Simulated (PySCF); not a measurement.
# NbI4−: ligand-field states, part 2 of 2

PySCF 2.14.0. Atoms count from 0.

## 5. Ligand-field states: state-averaged CASSCF (bond length × 1.04)

Job settings and geometry (Å):

```
{"job": {"kind": "lf", "basis": {"metal": "x2c-TZVPall", "ligand": "x2c-SVPall"}, "nevpt": true, "reuse": true}, "charge": -1, "metal": "Nb", "open_shell": "d2"}
Nb     0.000000     0.000000     0.000000
I      1.597182     1.597182     1.597182
I     -1.597182    -1.597182     1.597182
I     -1.597182     1.597182    -1.597182
I      1.597182    -1.597182    -1.597182
```

Level: state-averaged CASSCF of the metal d shell, SC-NEVPT2 on the averaged canonical orbitals, state-interaction spin-orbit coupling.

Standard output:

```text
basis functions 207, electrons 254, active (2e, 5o)
start from the orbitals of the previous structure
stage 1: DIIS on the effective Fock matrix, level shift 0.30
cycle   1  E = -32261.5924582035  dE = -3.226e+04  max|g| = 6.055e+00
cycle   2  E = -32265.7674880466  dE = -4.175e+00  max|g| = 5.177e-01
cycle   3  E = -32265.9143159999  dE = -1.468e-01  max|g| = 1.115e-01
cycle   4  E = -32265.9313351963  dE = -1.702e-02  max|g| = 4.308e-02
cycle   5  E = -32265.9345300166  dE = -3.195e-03  max|g| = 3.133e-02
cycle   6  E = -32265.9357157029  dE = -1.186e-03  max|g| = 2.011e-02
cycle   7  E = -32265.9360533871  dE = -3.377e-04  max|g| = 1.256e-02
cycle   8  E = -32265.9361760809  dE = -1.227e-04  max|g| = 7.360e-03
cycle   9  E = -32265.9362171263  dE = -4.105e-05  max|g| = 4.065e-03
cycle  10  E = -32265.9362297002  dE = -1.257e-05  max|g| = 2.252e-03
cycle  11  E = -32265.9362336225  dE = -3.922e-06  max|g| = 1.213e-03
cycle  12  E = -32265.9362347556  dE = -1.133e-06  max|g| = 6.448e-04
cycle  13  E = -32265.9362350644  dE = -3.088e-07  max|g| = 3.420e-04
cycle  14  E = -32265.9362351605  dE = -9.602e-08  max|g| = 1.814e-04
cycle  15  E = -32265.9362351889  dE = -2.846e-08  max|g| = 9.529e-05
cycle  16  E = -32265.9362351990  dE = -1.010e-08  max|g| = 6.113e-05
cycle  17  E = -32265.9362352028  dE = -3.762e-09  max|g| = 4.733e-05
cycle  18  E = -32265.9362352044  dE = -1.641e-09  max|g| = 3.482e-05
cycle  19  E = -32265.9362352051  dE = -7.167e-10  max|g| = 2.529e-05
cycle  20  E = -32265.9362352054  dE = -3.129e-10  max|g| = 2.018e-05
cycle  21  E = -32265.9362352056  dE = -1.164e-10  max|g| = 1.732e-05
cycle  22  E = -32265.9362352056  dE = -8.731e-11  max|g| = 1.498e-05
cycle  23  E = -32265.9362352057  dE = -5.093e-11  max|g| = 1.314e-05
cycle  24  E = -32265.9362352057  dE = -4.002e-11  max|g| = 1.156e-05
cycle  25  E = -32265.9362352058  dE = -3.274e-11  max|g| = 1.011e-05
cycle  26  E = -32265.9362352058  dE = -1.819e-11  max|g| = 8.698e-06
converged average energy = -32265.9362352058

 mult deg   label        CASSCF/cm-1   NEVPT2/cm-1
   3   1   3A2                 0.0           0.0
   3   3   3T2              6033.6        6668.3
   1   2   1E               9309.6        7638.5
   3   3   3T1              9813.3       10318.7
   1   1   1A1             15354.6       13085.8
   1   3   1T2             14811.1       13991.5
   3   3   3T1             16319.8       15346.9
   1   3   1T1             17054.5       15691.3
   1   2   1E              20549.9       19915.4
   1   3   1T2             22379.7       21434.9
   1   1   1A1             36762.3       31708.0

spin-orbit levels / cm-1
      0.00  x3  3A2 0.99
   6407.56  x2  3T2 0.83 1E 0.16
   6678.24  x3  3T2 1.00
   6781.74  x3  3T2 0.99
   6802.34  x1  3T2 1.00
   7837.25  x2  1E 0.81 3T2 0.16
  10155.37  x3  3T1 0.99
  10274.60  x2  3T1 0.97
  10592.11  x3  3T1 1.00
  10734.72  x1  3T1 0.99
  13119.37  x1  1A1 0.96 3T1 0.03
  14017.81  x3  1T2 0.95 3T1 0.05
  14990.73  x1  3T1 0.97 1A1 0.03
  15093.18  x3  3T1 0.87 1T1 0.13
  15674.07  x2  3T1 0.98
  15738.83  x3  3T1 0.95 1T2 0.05
  15861.12  x3  1T1 0.87 3T1 0.13
  20027.81  x2  1E 0.99
  21534.11  x3  1T2 1.00
  31814.00  x1  1A1 1.00
```

Wall time 79 s (1 thread of Intel Xeon Platinum 8488C, shared host); peak memory 0.71 GiB.

Key values:

```
             quantity     value
spin-orbit constant ζ  314 cm⁻¹
```

Powder susceptibility:

```
T (K)  χT (cm³ K/mol)  μ(eff)
    2           0.808    2.54
   20           0.811    2.55
  100           0.827    2.57
  300           0.864    2.63
```

## 6. Ligand-field states: state-averaged CASSCF (bond length × 1.08)

Job settings and geometry (Å):

```
{"job": {"kind": "lf", "basis": {"metal": "x2c-TZVPall", "ligand": "x2c-SVPall"}, "nevpt": true, "reuse": true}, "charge": -1, "metal": "Nb", "open_shell": "d2"}
Nb     0.000000     0.000000     0.000000
I      1.658612     1.658612     1.658612
I     -1.658612    -1.658612     1.658612
I     -1.658612     1.658612    -1.658612
I      1.658612    -1.658612    -1.658612
```

With the program's defaults for keys left out, this is: state-averaged CASSCF of the metal d shell, SC-NEVPT2 on the averaged canonical orbitals, state-interaction spin-orbit coupling.

Standard output:

```text
basis functions 207, electrons 254, active (2e, 5o)
start from the orbitals of the previous structure
stage 1: DIIS on the effective Fock matrix, level shift 0.30
cycle   1  E = -32265.2805137429  dE = -3.227e+04  max|g| = 1.936e+00
cycle   2  E = -32265.9097387573  dE = -6.292e-01  max|g| = 1.875e-01
cycle   3  E = -32265.9332209068  dE = -2.348e-02  max|g| = 4.278e-02
cycle   4  E = -32265.9356828658  dE = -2.462e-03  max|g| = 2.562e-02
cycle   5  E = -32265.9370300279  dE = -1.347e-03  max|g| = 1.614e-02
cycle   6  E = -32265.9373170345  dE = -2.870e-04  max|g| = 8.760e-03
cycle   7  E = -32265.9373980754  dE = -8.104e-05  max|g| = 5.704e-03
cycle   8  E = -32265.9374407556  dE = -4.268e-05  max|g| = 4.020e-03
cycle   9  E = -32265.9374532664  dE = -1.251e-05  max|g| = 2.362e-03
cycle  10  E = -32265.9374575485  dE = -4.282e-06  max|g| = 1.351e-03
cycle  11  E = -32265.9374589066  dE = -1.358e-06  max|g| = 7.422e-04
cycle  12  E = -32265.9374593233  dE = -4.167e-07  max|g| = 3.985e-04
cycle  13  E = -32265.9374594504  dE = -1.271e-07  max|g| = 2.128e-04
cycle  14  E = -32265.9374594897  dE = -3.922e-08  max|g| = 1.150e-04
cycle  15  E = -32265.9374595030  dE = -1.336e-08  max|g| = 6.122e-05
cycle  16  E = -32265.9374595070  dE = -3.991e-09  max|g| = 3.109e-05
cycle  17  E = -32265.9374595084  dE = -1.390e-09  max|g| = 2.408e-05
cycle  18  E = -32265.9374595092  dE = -8.040e-10  max|g| = 1.782e-05
cycle  19  E = -32265.9374595098  dE = -5.457e-10  max|g| = 1.851e-05
cycle  20  E = -32265.9374595100  dE = -2.437e-10  max|g| = 1.716e-05
cycle  21  E = -32265.9374595102  dE = -1.855e-10  max|g| = 1.459e-05
cycle  22  E = -32265.9374595103  dE = -1.055e-10  max|g| = 1.219e-05
cycle  23  E = -32265.9374595104  dE = -6.912e-11  max|g| = 1.273e-05
cycle  24  E = -32265.9374595104  dE = -4.002e-11  max|g| = 9.889e-06
converged average energy = -32265.9374595104

 mult deg   label        CASSCF/cm-1   NEVPT2/cm-1
   3   1   3A2                 0.0           0.0
   3   3   3T2              5367.9        6054.9
   1   2   1E               9599.5        7944.3
   3   3   3T1              8866.8        9619.8
   1   1   1A1             15574.6       13460.1
   1   3   1T2             14362.3       13608.0
   3   3   3T1             15669.1       14589.0
   1   3   1T1             16931.0       15616.8
   1   2   1E              19879.4       19295.0
   1   3   1T2             21451.1       20651.0
   1   1   1A1             36854.5       31829.6

spin-orbit levels / cm-1
      0.00  x3  3A2 0.99
   5887.68  x2  3T2 0.91 1E 0.07
   6098.86  x3  3T2 0.99
   6146.93  x1  3T2 1.00
   6154.37  x3  3T2 0.98
   8036.13  x2  1E 0.87 3T2 0.08 3T1 0.05
   9467.14  x3  3T1 0.99
   9629.61  x2  3T1 0.93 1E 0.06
   9926.49  x3  3T1 0.99
  10093.50  x1  3T1 0.99
  13448.19  x1  1A1 0.87 3T1 0.13
  13594.46  x3  1T2 0.90 3T1 0.09
  14306.82  x1  3T1 0.87 1A1 0.13
  14412.09  x3  3T1 0.97
  14926.64  x2  3T1 0.98
  15029.91  x3  3T1 0.91 1T2 0.09
  15743.21  x3  1T1 0.97 3T1 0.03
  19415.14  x2  1E 0.99
  20761.04  x3  1T2 1.00
  31950.10  x1  1A1 1.00
```

Run time: 75 s. Hardware: 1 thread of Intel Xeon Platinum 8488C, shared host; peak memory 0.71 GiB.

From this job:

```
             quantity     value
spin-orbit constant ζ  349 cm⁻¹
```

Powder susceptibility:

```
T (K)  χT (cm³ K/mol)  μ(eff)
    2           0.772    2.48
   20           0.776    2.49
  100           0.794    2.52
  300           0.839    2.59
```

## 7. Ligand field across the series

From the NEVPT2 states (cm⁻¹; the spread is that of the fitted one-electron ligand-field levels):

```
step             setting  ground state   next state  orbital spread  Racah B    ζ  μ(eff), 300 K
   2            as given           3A2   1E at 7266            6233      460  275           2.67
   3  bond length × 0.92           3A2   1E at 6309            7875      388  179           2.73
   4  bond length × 0.96           3A2   1E at 6823            7000      431  229           2.70
   5  bond length × 1.04           3A2  3T2 at 6668            5560      481  314           2.63
   6  bond length × 1.08           3A2  3T2 at 6055            4968      497  349           2.59
```

## 8. What came out

The summary covers parts 1 to 2.

| quantity | value |
| --- | --- |
| spin-orbit constant ζ (step 2, state-averaged CASSCF) | 275 cm⁻¹ |
| ground multiplicity, μ(eff) at 300 K (step 2, 4 donors at 2.66 Å) | 3, 2.67 μB |
| ground multiplicity, μ(eff) at 300 K (step 3, 4 donors at 2.45 Å) | 3, 2.73 μB |
| ground multiplicity, μ(eff) at 300 K (step 4, 4 donors at 2.55 Å) | 3, 2.70 μB |
| ground multiplicity, μ(eff) at 300 K (step 5, 4 donors at 2.77 Å) | 3, 2.63 μB |
| ground multiplicity, μ(eff) at 300 K (step 6, 4 donors at 2.87 Å) | 3, 2.59 μB |

In step 2 ζ is 43 % of the free ion's 631 cm⁻¹: an effective value, diluted by mixing with the ligands. In step 2, χT goes from 0.84 at 2 K to 0.89 cm³ K/mol at 300 K: nearly flat, so one level governs the whole range. The spread of the ligand-field levels runs from 4968 cm⁻¹ (bond length × 1.08) to 7875 cm⁻¹ (bond length × 0.92); μ(eff) at 300 K: 2.59 to 2.73 μB. The bonding is strongly covalent, and an active space of the metal's shell alone is small for it, so these values are rough.
